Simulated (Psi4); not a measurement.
**PBE0/cc-pVDZ run of CH5BO2 (SMILES COBO)**

What is the vertical ionisation energy of CH5BO2 at PBE0/cc-pVDZ? 

The results are computed with Psi4 1.11.

### 1 The structure to begin with

CH5BO2 has 9 atoms, charge 0, and is taken as a singlet. As SMILES, `COBO`. The coordinates come from a PBE0-D4/def2-TZVP relaxation. This is one conformer, not always the lowest.

Bond lengths: C1–O2 1.410 Å, O2–B3 1.356 Å, B3–O4 1.356 Å, C1–H5 1.094 Å, C1–H6 1.092 Å, C1–H7 1.092 Å, B3–H8 1.199 Å, O4–H9 0.962 Å. Some angles: C1–O2–B3 121.7°, O2–B3–O4 119.6°, O2–C1–H5 111.5°, O2–C1–H6 109.2°, O2–C1–H7 109.3°, O2–B3–H8 121.8°, O4–B3–H8 118.6°, B3–O4–H9 112.1°, H5–C1–H6 109.1°, H5–C1–H7 109.0°.

### 2 A single-point energy at PBE0/cc-pVDZ

Input file ch5bo2.xyz:

```xyz
9
CH5BO2
C      0.281800     0.801900    -1.057400
O     -0.113500     0.454800     0.251000
B     -0.134900    -0.834100     0.671600
O     -0.524600    -1.118500     1.938500
H      0.568100    -0.079800    -1.637600
H      1.131400     1.486400    -1.006200
H     -0.544800     1.307500    -1.561700
H      0.183900    -1.738400    -0.047600
H     -0.758900    -0.326300     2.432200
```

Input file run.py:

```python
import psi4

psi4.set_memory('2200 MB')
psi4.set_num_threads(1)
psi4.core.set_output_file('output.dat', False)

with open('ch5bo2.xyz') as f:
    atoms = ''.join(f.readlines()[2:])
geom = psi4.geometry('0 1\n' + atoms + 'symmetry c1')

psi4.set_options({
    'puream': True,
    'e_convergence': 1e-09,
    'd_convergence': 1e-08,
    'scf_type': 'pk',
    'dft_radial_points': 99,
    'dft_spherical_points': 590,
})

e_tot = psi4.energy('pbe0/cc-pVDZ', molecule=geom)
print(f'total energy {e_tot:.8f} hartree = {e_tot * 27.211386:.5f} eV')
```

Started as:

```
$ python run.py
```

output.dat (excerpt; [...] marks lines left out):

```text
[...]
  Running in c1 symmetry.
[...]
  Nuclear repulsion =  115.438950461155656
[...]
  Multiplicity = 1
[...]
  Nalpha       = 16
  Nbeta        = 16
[...]
    Number of basis functions: 81
[...]
   @RKS iter   1:  -216.04016323250335   -4.87011e-01   8.93235e-03 DIIS/ADIIS
[...]
   @RKS iter  11:  -216.26220789182656   -2.55795e-13   2.50444e-09 DIIS
[...]
    Orbital Energies [Eh]
    ---------------------
    Doubly Occupied:
       1A    -19.229202     2A    -19.222278     3A    -10.282562
       4A     -6.815272     5A     -1.074157     6A     -1.038563
       7A     -0.719767     8A     -0.573530     9A     -0.532204
      10A     -0.484439    11A     -0.473137    12A     -0.391114
      13A     -0.377657    14A     -0.374418    15A     -0.328296
      16A     -0.307999
[...]
  @RKS Final Energy:  -216.26220789182656
   => Energetics <=
    Nuclear Repulsion Energy =            115.4389504611556561
    One-Electron Energy =                -523.5900711673809838
    Two-Electron Energy =                 213.4185076263279086
    DFT Exchange-Correlation Energy =     -21.5295948119291118
    Empirical Dispersion Energy =           0.0000000000000000
    VV10 Nonlocal Energy =                  0.0000000000000000
    Total Energy =                       -216.2622078918265629
[...]
 Multipole Moments:
 ------------------------------------------------------------------------------------
     Multipole            Electronic (a.u.)      Nuclear  (a.u.)        Total (a.u.)
 ------------------------------------------------------------------------------------
 L = 1.  Multiply by 2.5417464519 to convert [e a0] to [Debye]
 Dipole X            :         -1.1037094            1.1507181            0.0470087
 Dipole Y            :         -1.3818485            1.9946939            0.6128453
 Dipole Z            :          3.7580029           -4.0759431           -0.3179402
 Magnitude           :                                                    0.6920081
[...]
```

On the terminal:

```text
total energy -216.26220789 hartree = -5884.79442 eV
```

It took 22 s on 1 thread of Intel Xeon Platinum 8259CL at 2.50GHz (Skylake/Cascade Lake), shared host; peak memory 1.4 GiB.

### 3 The doublet cation

Input file input.json:

```json
{
 "schema_name": "qcschema_input",
 "schema_version": 1,
 "molecule": {
  "schema_name": "qcschema_molecule",
  "schema_version": 2,
  "symbols": ["C", "O", "B", "O", "H", "H", "H", "H", "H"],
  "geometry": [0.53252482, 1.51537138, -1.9981964, -0.21448392, 0.85944744, 0.47432126, -0.25492405, -1.57622056, 1.26914007, -0.99135032, -2.11365867, 3.66323409, 1.07355341, -0.15080014, -3.0946155, 2.13803614, 2.80888891, -1.90144243, -1.02952279, 2.47081691, -2.95118529, 0.34752063, -3.2850999, -0.08995096, -1.43411316, -0.61661763, 4.59619188],
  "molecular_charge": 1,
  "molecular_multiplicity": 2,
  "fix_symmetry": "c1"
 },
 "driver": "energy",
 "model": {
  "method": "pbe0",
  "basis": "cc-pVDZ"
 },
 "keywords": {
  "reference": "uks",
  "puream": true,
  "e_convergence": 1e-09,
  "d_convergence": 1e-08,
  "scf_type": "pk",
  "dft_radial_points": 99,
  "dft_spherical_points": 590,
  "maxiter": 100,
  "scf_properties": ["WIBERG_LOWDIN_INDICES", "DIPOLE", "MAYER_INDICES"]
 }
}
```

Started as:

```
$ psi4 --qcschema input.json -n 1 --memory 2200MB
```

stdout (excerpt; [...] marks lines left out):

```text
[...]
  Running in c1 symmetry.
[...]
  Nuclear repulsion =  115.438950572107544
[...]
  Multiplicity = 2
[...]
  Nalpha       = 16
  Nbeta        = 15
[...]
    Number of basis functions: 81
[...]
   @UKS iter   1:  -215.74298295394564   -1.89831e-01   6.56230e-03 DIIS/ADIIS
[...]
   @UKS iter  15:  -215.86523892155094   -2.58638e-12   5.77718e-09 DIIS
[...]
   @S^2 Observed:                7.665001949E-01
[...]
    Orbital Energies [Eh]
    ---------------------
    Alpha Occupied:
       1A    -19.589241     2A    -19.525097     3A    -10.541432
       4A     -7.081773     5A     -1.405778     6A     -1.334738
       7A     -1.000751     8A     -0.844768     9A     -0.817711
      10A     -0.784687    11A     -0.768990    12A     -0.669668
      13A     -0.661335    14A     -0.633762    15A     -0.630042
      16A     -0.593383
    Alpha Virtual:
      17A     -0.201499    18A     -0.134955    19A     -0.115855
      20A     -0.097272    21A     -0.059872    22A     -0.058972
      23A     -0.024737    24A      0.023779    25A      0.065884
[...]
  @UKS Final Energy:  -215.86523892155094
   => Energetics <=
    Nuclear Repulsion Energy =            115.4389505721075437
    One-Electron Energy =                -514.5929576128999088
    Two-Electron Energy =                 204.5231922669198070
    DFT Exchange-Correlation Energy =     -21.2344241476783893
    Empirical Dispersion Energy =           0.0000000000000000
    VV10 Nonlocal Energy =                  0.0000000000000000
    Total Energy =                       -215.8652389215509402
  UHF NO Occupations:
  HONO-2 :   14  A 1.9995745
  HONO-1 :   15  A 1.9928748
[...]
 Multipole Moments:
 ------------------------------------------------------------------------------------
     Multipole            Electronic (a.u.)      Nuclear  (a.u.)        Total (a.u.)
 ------------------------------------------------------------------------------------
 L = 1.  Multiply by 2.5417464519 to convert [e a0] to [Debye]
 Dipole X            :         -0.9999959            1.1507181            0.1507222
 Dipole Y            :         -1.0433868            1.9946939            0.9513071
 Dipole Z            :          3.3359484           -4.0759431           -0.7399947
 Magnitude           :                                                    1.2146170
[...]
```

The result, in JSON:

```text
{
 "driver": "energy",
 "model": {
  "method": "pbe0",
  "basis": "cc-pVDZ"
 },
 "success": true,
 "return_result": -215.86523892155094,
 "properties": {
  "calcinfo_nbasis": 81,
  "calcinfo_nmo": 81,
  "calcinfo_nalpha": 16,
  "calcinfo_nbeta": 15,
  "calcinfo_natom": 9,
  "nuclear_repulsion_energy": 115.43895057210754,
  "return_energy": -215.86523892155094,
  "scf_one_electron_energy": -514.5929576128999,
  "scf_two_electron_energy": 204.5231922669198,
  "scf_xc_energy": -21.23442414767839,
  "scf_dipole_moment": [0.15072224314013494, 0.9513070655040181, -0.7399946779845785],
  "scf_total_energy": -215.86523892155094,
  "scf_iterations": 15
 }
}
```

Wall time 39 s (1 thread of Intel Xeon Platinum 8259CL at 2.50GHz (Skylake/Cascade Lake), shared host); peak memory 1.4 GiB.

### 4 Summary of results

At PBE0/cc-pVDZ:

| quantity | value |
| --- | --- |
| singlet CH5BO2: total energy | -216.26221 Eh |
| singlet CH5BO2: dipole moment | 1.76 D |
| singlet CH5BO2: HOMO energy | -8.38 eV |
| singlet CH5BO2: LUMO energy | 1.43 eV |
| singlet CH5BO2: HOMO–LUMO gap | 9.81 eV |
| doublet cation: total energy | -215.86524 Eh |
| doublet cation: HOMO energy (highest over α and β) | -16.02 eV |
| doublet cation: LUMO energy (lowest over α and β) | -13.23 eV |
| doublet cation: ⟨S²⟩ | 0.766 |
| vertical ionisation energy (to the doublet cation) | 10.802 eV |

In words: Removing an electron at fixed nuclei costs 10.80 eV (1042 kJ/mol). −ε(HOMO) before ionisation, 8.38 eV, is 2.42 eV below this ionisation energy.
